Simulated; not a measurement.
# CH6F2Si2: the cost of one run

Method: PBE0-D4/def2-TZVP structures, single points in def2-TZVPP, no counterpoise correction; program: unnamed code, Gaussian basis.

Levels: SPW92, PBE-D4, BLYP-D4, r2SCAN-D4, B97M-V, PBE0-D4, B3LYP-D4, r2SCAN0-D4, BHLYP-D4, CAM-B3LYP-D4, wB97X-V, wB97M-V, B2PLYP, PBE-QIDH, RPA on PBE, Hartree-Fock, MP2, CCSD, CCSD(T).

Correlated methods freeze the cores. B3LYP uses VWN-RPA correlation. B2PLYP carries no dispersion term here.

94 further runs of the same task are left out: 94 set aside as unsound or not needed.

## Step 1: Where the work starts

The complex: 15 atoms, charge 0, spin multiplicity 1.

Atoms are counted from 1 here; the program's logs count them from 0.

Bond lengths: Si1–Si2 2.340 Å, Si1–F3 1.606 Å, Si1–F4 1.603 Å, Si1–C5 1.851 Å, Si2–H8 1.488 Å, Si2–H9 1.491 Å, Si2–H10 1.487 Å, C5–H11 1.093 Å, C5–H12 1.090 Å, C5–H13 1.093 Å, H6–N7 1.013 Å, N7–H14 1.013 Å, N7–H15 1.013 Å. Angles: Si2–Si1–F3 107.4°, Si2–Si1–F4 111.6°, Si2–Si1–C5 117.3°, F3–Si1–F4 103.3°, F3–Si1–C5 106.0°, F4–Si1–C5 110.0°, Si1–Si2–H8 111.4°, Si1–Si2–H9 110.9°, Si1–Si2–H10 110.0°, H8–Si2–H9 107.7°, H8–Si2–H10 109.1°, H9–Si2–H10 107.6°, Si1–C5–H11 109.6°, Si1–C5–H12 111.8°, Si1–C5–H13 110.0°, H11–C5–H12 108.4°, H11–C5–H13 107.9°, H12–C5–H13 109.1° and more.

Coordinates:

```csv
atom,x (Å),y (Å),z (Å)
Si1,-0.97279,-0.10135,-0.71365
Si2,0.46961,-1.86331,-0.17646
F3,-1.95371,-0.62014,-1.87505
F4,-1.97373,0.23169,0.49375
C5,-0.20716,1.45948,-1.35039
H6,1.53824,0.43319,2.11153
N7,0.57245,0.49529,1.81289
H8,0.19254,-2.39440,1.18519
H9,0.31644,-2.98970,-1.14123
H10,1.88239,-1.40261,-0.24175
H11,0.26453,1.26810,-2.31767
H12,0.55038,1.84508,-0.66860
H13,-0.97780,2.22130,-1.49630
H14,0.01555,-0.04380,2.46507
H15,0.28306,1.46108,1.91254
```

Its parts: CH₆F₂Si₂ holds atoms 1, 2, 3, 4, 5, 8, 9, 10, 11, 12, 13; NH₃ holds atoms 6, 7, 14, 15. Each part counts its atoms afresh in its own runs.

## Step 2: Relaxing CH₆F₂Si₂ alone

The input, relax-a/in.yaml:

```yaml
crystal:
  periodic: [false, false, false]
  atoms:
    - {symbol: Si, position_ang: [-0.972790, -0.101350, -0.713652]}
    - {symbol: Si, position_ang: [0.469613, -1.863307, -0.176459]}
    - {symbol: F, position_ang: [-1.953713, -0.620140, -1.875045]}
    - {symbol: F, position_ang: [-1.973730, 0.231692, 0.493755]}
    - {symbol: C, position_ang: [-0.207157, 1.459476, -1.350390]}
    - {symbol: H, position_ang: [0.192545, -2.394399, 1.185194]}
    - {symbol: H, position_ang: [0.316435, -2.989704, -1.141231]}
    - {symbol: H, position_ang: [1.882390, -1.402606, -0.241752]}
    - {symbol: H, position_ang: [0.264525, 1.268097, -2.317666]}
    - {symbol: H, position_ang: [0.550384, 1.845080, -0.668597]}
    - {symbol: H, position_ang: [-0.977802, 2.221297, -1.496300]}
basis:
  gaussian: {orbitals: def2-TZVP}
hamiltonian: {xc: pbe0, dispersion: d4}
relax: {f_tol: 0.005, max_steps: 200}
```

The run is started by

```console
$ dft run in.yaml --threads 5 --pin off --events-out ev --progress --plain --max-ram 66560MiB --backend cuda --devices 0, --max-vram 37GiB
```

Q: Estimate wall time and peak memory on 1 × a share of an NVIDIA H100 with 5 threads of AMD EPYC 7R13, shared host.

About 36 s, with a peak of 0.87 GiB on the host.
